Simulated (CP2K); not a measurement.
# PM6 run of C6H14S (SMILES CCCCSCC)

What is the energy change on altering one bond length of C6H14S at PM6? 

The results are computed with CP2K 2026.2.

6 further runs of the same task are left out: 5 that didn't finish, 1 set aside as unsound or not needed.

**1. The system as given**

C6H14S has 21 atoms, charge 0, and is taken as a singlet. As SMILES, `CCCCSCC`. Geometry: relaxed at GFN2-xTB. This is one conformer, not always the lowest.

Some bond lengths: C1–C2 1.523 Å, C2–C3 1.526 Å, C3–C4 1.521 Å, C4–S5 1.826 Å, S5–C6 1.827 Å, C6–C7 1.517 Å, C1–H8 1.088 Å, C1–H9 1.088 Å, C1–H10 1.087 Å, C2–H11 1.092 Å, C2–H12 1.092 Å, C3–H13 1.093 Å, C3–H14 1.094 Å, C4–H15 1.089 Å, C4–H16 1.090 Å, C6–H17 1.090 Å. Some angles: C1–C2–C3 111.8°, C2–C3–C4 112.2°, C3–C4–S5 113.2°, C4–S5–C6 100.9°, S5–C6–C7 112.6°, C1–C2–H11 109.7°, C1–C2–H12 109.6°, C3–C2–H11 108.9°, C3–C2–H12 109.1°, C2–C1–H8 110.6°.

**2. Energy and gradient at PM6**

run.inp reads:

```
&GLOBAL
  PROJECT_NAME run
  RUN_TYPE ENERGY_FORCE
  PRINT_LEVEL MEDIUM
&END GLOBAL

&FORCE_EVAL
  METHOD QS
  &DFT
    &QS
      METHOD PM6
      EPS_DEFAULT 1.0E-10
      &SE
        &COULOMB
          CUTOFF [angstrom] 50
          RC_RANGE [angstrom] 0
        &END COULOMB
        &EXCHANGE
          CUTOFF [angstrom] 50
          RC_RANGE [angstrom] 0
        &END EXCHANGE
      &END SE
    &END QS
    &POISSON
      PERIODIC NONE
      POISSON_SOLVER ANALYTIC
    &END POISSON
    &SCF
      SCF_GUESS ATOMIC
      EPS_SCF 1.0E-07
      MAX_SCF 100
      ADDED_MOS 4
      &DIAGONALIZATION
        ALGORITHM STANDARD
      &END DIAGONALIZATION
      &MIXING
        METHOD DIRECT_P_MIXING
        ALPHA 0.4
      &END MIXING
    &END SCF
    &PRINT
      &MOMENTS
        PERIODIC F
        REFERENCE COM
        MAX_MOMENT 1
      &END MOMENTS
      &MO ON
        ENERGIES T
        OCCUPATION_NUMBERS T
        NDIGITS 6
        &EACH
          QS_SCF 0
        &END EACH
        ADD_LAST NUMERIC
      &END MO
      &HIRSHFELD OFF
      &END HIRSHFELD
    &END PRINT
  &END DFT
  &SUBSYS
    &CELL
      ABC 18.3 16.3 18.3
      PERIODIC NONE
    &END CELL
    &COORD
      UNIT bohr
      C     -3.4763024    -0.7583282     5.0467026
      C     -3.3371241    -0.4299316     2.1909296
      C     -0.9660658    -1.6445342     1.0871783
      C     -0.7703658    -1.2552128    -1.7541572
      S     -0.3254675     2.0488978    -2.6435190
      C      3.0574257     2.4317941    -2.0692501
      C      4.6640519     1.3231106    -4.1679232
      H     -3.4949540    -2.7535388     5.5453635
      H     -1.8549741     0.1197708     5.9564356
      H     -5.1833109     0.1113049     5.7887602
      H     -3.3393350     1.5789985     1.7203500
      H     -5.0026342    -1.2795903     1.3158352
      H      0.7007293    -0.8532680     2.0158653
      H     -0.9834891    -3.6760275     1.4676747
      H     -2.5153011    -1.8241715    -2.6870961
      H      0.7938928    -2.3264796    -2.5570640
      H      3.4862612     1.5747088    -0.2467982
      H      3.3371618     4.4663110    -1.9329064
      H      6.6562957     1.6527734    -3.7776192
      H      4.1868772     2.1981672    -5.9645048
      H      4.3666468    -0.7047734    -4.3342758
    &END COORD
    &TOPOLOGY
      &CENTER_COORDINATES
      &END CENTER_COORDINATES
    &END TOPOLOGY
  &END SUBSYS
  &PRINT
    &FORCES ON
    &END FORCES
  &END PRINT
&END FORCE_EVAL
```

The run is started by

```bash
OMP_NUM_THREADS=1 cp2k.psmp -i run.inp -o run.out
```

Log:

```text
CP2K| version string:                                       CP2K version 2026.2
[...]
 GLOBAL| Method name                                                        CP2K
[...]
 GLOBAL| Run type                                                   ENERGY_FORCE
[...]
                             - Atoms:                                         21
[...]
                             - Spherical basis functions:                     47
[...]
 Number of electrons:                                                         44
[...]
     1 P_Mix/Diag. 0.40E+00    0.0     0.82734644       -27.8064011808 -2.78E+01
[...]
    26 DIIS/Diag.  0.17E-06    0.0     0.00000009       -40.4443348054 -1.71E-13
  *** SCF run converged in    26 steps ***
  Core-core repulsion energy [eV]:                           4330.32916086565183
  Core Hamiltonian energy [eV]:                             -1725.09992553953361
  Two-electron integral energy [eV]:                        -7411.55110907629387
  Electronic energy [eV]:                                   -5430.87548007768055
  Total energy [eV]:                                        -1100.54631921202804
  Atomic reference energy [eV]:                              1099.38322423240720
  Heat of formation [kcal/mol]:                               -26.82160953565716
[...]
 SE_DIPOLE| Moment [Debye]         -1.30354121       1.25915385      -0.69574319
 SE_DIPOLE| Derivative [a.u.]       0.00000000       0.00000000       0.00000000
 ENERGY| Total FORCE_EVAL ( QS ) energy [hartree]            -40.444334805370858
 FORCES| Atomic forces [hartree/bohr]
 FORCES|   Atom     x               y               z               |f|
 FORCES|      1  1.15026878E-03 -8.97212163E-04 -2.56242341E-03   2.94857960E-03
 FORCES|      2  2.48016943E-04 -2.46814281E-03  2.23059202E-03   3.33598292E-03
 FORCES|      3  1.91077779E-03  3.81680934E-03 -7.11933543E-03   8.30084588E-03
 FORCES|      4 -8.30261784E-04  8.34760012E-03  8.76490715E-04   8.43445306E-03
 FORCES|      5  1.73509878E-03 -1.58358368E-03 -1.00927677E-04   2.35127443E-03
 FORCES|      6 -5.50342385E-03 -2.08335729E-03 -4.96361971E-03   7.69841362E-03
 FORCES|      7 -7.62477412E-03  2.17143781E-03  7.57089770E-03   1.09622450E-02
 FORCES|      8 -3.49200918E-04 -3.55976290E-03  3.44442641E-03   4.96567482E-03
 FORCES|      9  2.61684773E-03  1.51679373E-03  4.07335612E-03   5.07353776E-03
 FORCES|     10 -3.36758899E-03  1.54646380E-03  3.23323436E-03   4.91792744E-03
 FORCES|     11 -2.79682505E-03  9.70331048E-03 -2.06158134E-03   1.03066281E-02
 FORCES|     12 -8.02503856E-03 -1.11692211E-03 -3.77566620E-03   8.93892690E-03
 FORCES|     13  7.57718050E-03  8.14932532E-04  4.98154663E-03   9.10459149E-03
[...]
```

Wall time 0.3 s (1 thread of Arm Neoverse V1, shared host).

**3. The distorted shape, same level**

qs.inp reads:

```
&GLOBAL
   PROJECT qs
   RUN_TYPE ENERGY_FORCE
   PRINT_LEVEL MEDIUM
&END GLOBAL

&FORCE_EVAL
   METHOD QUICKSTEP
   &DFT
      CHARGE 0
      MULTIPLICITY 1
      &QS
         METHOD PM6
         EPS_DEFAULT 1.0E-10
         &SE
            &COULOMB
               CUTOFF [angstrom] 50
               RC_RANGE [angstrom] 0
            &END COULOMB
            &EXCHANGE
               CUTOFF [angstrom] 50
               RC_RANGE [angstrom] 0
            &END EXCHANGE
         &END SE
      &END QS
      &POISSON
         PERIODIC NONE
         POISSON_SOLVER ANALYTIC
      &END POISSON
      &SCF
         SCF_GUESS ATOMIC
         EPS_SCF 1.0E-07
         MAX_SCF 100
         ADDED_MOS 4
         &DIAGONALIZATION
            ALGORITHM STANDARD
         &END DIAGONALIZATION
         &MIXING
            METHOD DIRECT_P_MIXING
            ALPHA 0.4
         &END MIXING
      &END SCF
      &PRINT
         &MOMENTS
            PERIODIC F
            REFERENCE COM
            MAX_MOMENT 1
         &END MOMENTS
         &MO ON
            ENERGIES T
            OCCUPATION_NUMBERS T
            NDIGITS 6
            &EACH
               QS_SCF 0
            &END EACH
            ADD_LAST NUMERIC
         &END MO
         &HIRSHFELD OFF
         &END HIRSHFELD
      &END PRINT
   &END DFT
   &SUBSYS
      &CELL
         ABC [angstrom] 18.3 16.3 18.6
         PERIODIC NONE
      &END CELL
      &COORD
         UNIT bohr
         C     -3.5041343    -0.8239981     5.6177797
         C     -3.3371241    -0.4299316     2.1909296
         C     -0.9660658    -1.6445342     1.0871783
         C     -0.7703658    -1.2552128    -1.7541572
         S     -0.3254675     2.0488978    -2.6435190
         C      3.0574257     2.4317941    -2.0692501
         C      4.6640519     1.3231106    -4.1679232
         H     -3.5227859    -2.8192087     6.1164406
         H     -1.8828059     0.0541010     6.5275128
         H     -5.2111428     0.0456350     6.3598374
         H     -3.3393350     1.5789985     1.7203500
         H     -5.0026342    -1.2795903     1.3158352
         H      0.7007293    -0.8532680     2.0158653
         H     -0.9834891    -3.6760275     1.4676747
         H     -2.5153011    -1.8241715    -2.6870961
         H      0.7938928    -2.3264796    -2.5570640
         H      3.4862612     1.5747088    -0.2467982
         H      3.3371618     4.4663110    -1.9329064
         H      6.6562957     1.6527734    -3.7776192
         H      4.1868772     2.1981672    -5.9645048
         H      4.3666468    -0.7047734    -4.3342758
      &END COORD
      &TOPOLOGY
         &CENTER_COORDINATES
         &END CENTER_COORDINATES
      &END TOPOLOGY
   &END SUBSYS
   &PRINT
      &FORCES ON
      &END FORCES
   &END PRINT
&END FORCE_EVAL
```

The run is started by

```bash
OMP_NUM_THREADS=1 cp2k.psmp qs.inp > qs.out
```

Log:

```text
CP2K| version string:                                       CP2K version 2026.2
[...]
 GLOBAL| Method name                                                        CP2K
[...]
 GLOBAL| Run type                                                   ENERGY_FORCE
[...]
                             - Atoms:                                         21
[...]
                             - Spherical basis functions:                     47
[...]
 Number of electrons:                                                         44
[...]
     1 P_Mix/Diag. 0.40E+00    0.0     0.82734444       -27.9219706724 -2.79E+01
[...]
    26 DIIS/Diag.  0.14E-06    0.0     0.00000008       -40.4077567357 -5.40E-13
  *** SCF run converged in    26 steps ***
  Core-core repulsion energy [eV]:                           4261.27318204601124
  Core Hamiltonian energy [eV]:                             -1721.35815481300642
  Two-electron integral energy [eV]:                        -7278.93201309842698
  Electronic energy [eV]:                                   -5360.82416136221946
  Total energy [eV]:                                        -1099.55097931620844
  Atomic reference energy [eV]:                              1099.38322423240720
  Heat of formation [kcal/mol]:                                -3.86852444054331
[...]
 SE_DIPOLE| Moment [Debye]         -1.38037528       1.24951279      -0.53012144
 SE_DIPOLE| Derivative [a.u.]       0.00000000       0.00000000       0.00000000
 ENERGY| Total FORCE_EVAL ( QS ) energy [hartree]            -40.407756735652640
 FORCES| Atomic forces [hartree/bohr]
 FORCES|   Atom     x               y               z               |f|
 FORCES|      1  5.03398588E-03  7.28691416E-03 -7.49596771E-02   7.54810792E-02
 FORCES|      2 -8.14738302E-04 -1.17262290E-02  7.28021860E-02   7.37450102E-02
 FORCES|      3 -4.63317430E-03  5.62902010E-03  5.74678407E-03   9.28319441E-03
 FORCES|      4 -1.85918123E-03  8.98704223E-03  1.13603312E-03   9.24738094E-03
 FORCES|      5  1.76190188E-03 -1.56902798E-03 -1.28520393E-04   2.36276628E-03
 FORCES|      6 -5.52210433E-03 -2.11862252E-03 -4.99287220E-03   7.74021772E-03
 FORCES|      7 -7.71588781E-03  2.16563463E-03  7.57989347E-03   1.10308514E-02
 FORCES|      8  4.17452731E-04  2.61540432E-03 -9.55292933E-03   9.91327723E-03
 FORCES|      9 -6.56464354E-04  5.89578570E-04 -9.90739382E-03   9.94660750E-03
 FORCES|     10  1.28644123E-03  7.54500320E-04 -1.00321655E-02   1.01424132E-02
 FORCES|     11 -3.12585810E-03  3.51178492E-03  1.13853514E-02   1.23178671E-02
 FORCES|     12 -4.49798530E-03 -7.72205990E-04  1.06090137E-02   1.15489976E-02
 FORCES|     13  7.14599650E-03  7.81821118E-04  5.50962271E-03   9.05717686E-03
[...]
```

Wall time 0.32 s (1 thread of Arm Neoverse V1, shared host).

**4. Outcome**

Level: PM6.

```
                                                         quantity           value
                                        first shape: total energy    -40.44433 Eh
                                       first shape: dipole moment          1.94 D
                                         first shape: HOMO energy        -8.55 eV
                                         first shape: LUMO energy         0.82 eV
                                       first shape: HOMO–LUMO gap         9.37 eV
           first shape: heat of formation at this unrelaxed shape  -26.8 kcal/mol
                            first shape: largest force on an atom      0.564 eV/Å
                                    distorted shape: total energy    -40.40776 Eh
                                   distorted shape: dipole moment          1.94 D
                                     distorted shape: HOMO energy        -8.59 eV
                                     distorted shape: LUMO energy         0.78 eV
                                   distorted shape: HOMO–LUMO gap         9.37 eV
       distorted shape: heat of formation at this unrelaxed shape   -3.9 kcal/mol
                        distorted shape: largest force on an atom      3.881 eV/Å
energy change with the C1–C2 bond stretched from 1.523 to 1.827 Å        0.995 eV
```

With the C1–C2 bond stretched from 1.523 to 1.827 Å the energy rises by 1.00 eV (23.0 kcal/mol). The first shape isn't relaxed at this level, so the change isn't measured from a minimum. The largest force (first shape) is 0.56 eV/Å: the shape isn't a stationary point for this species at this level.
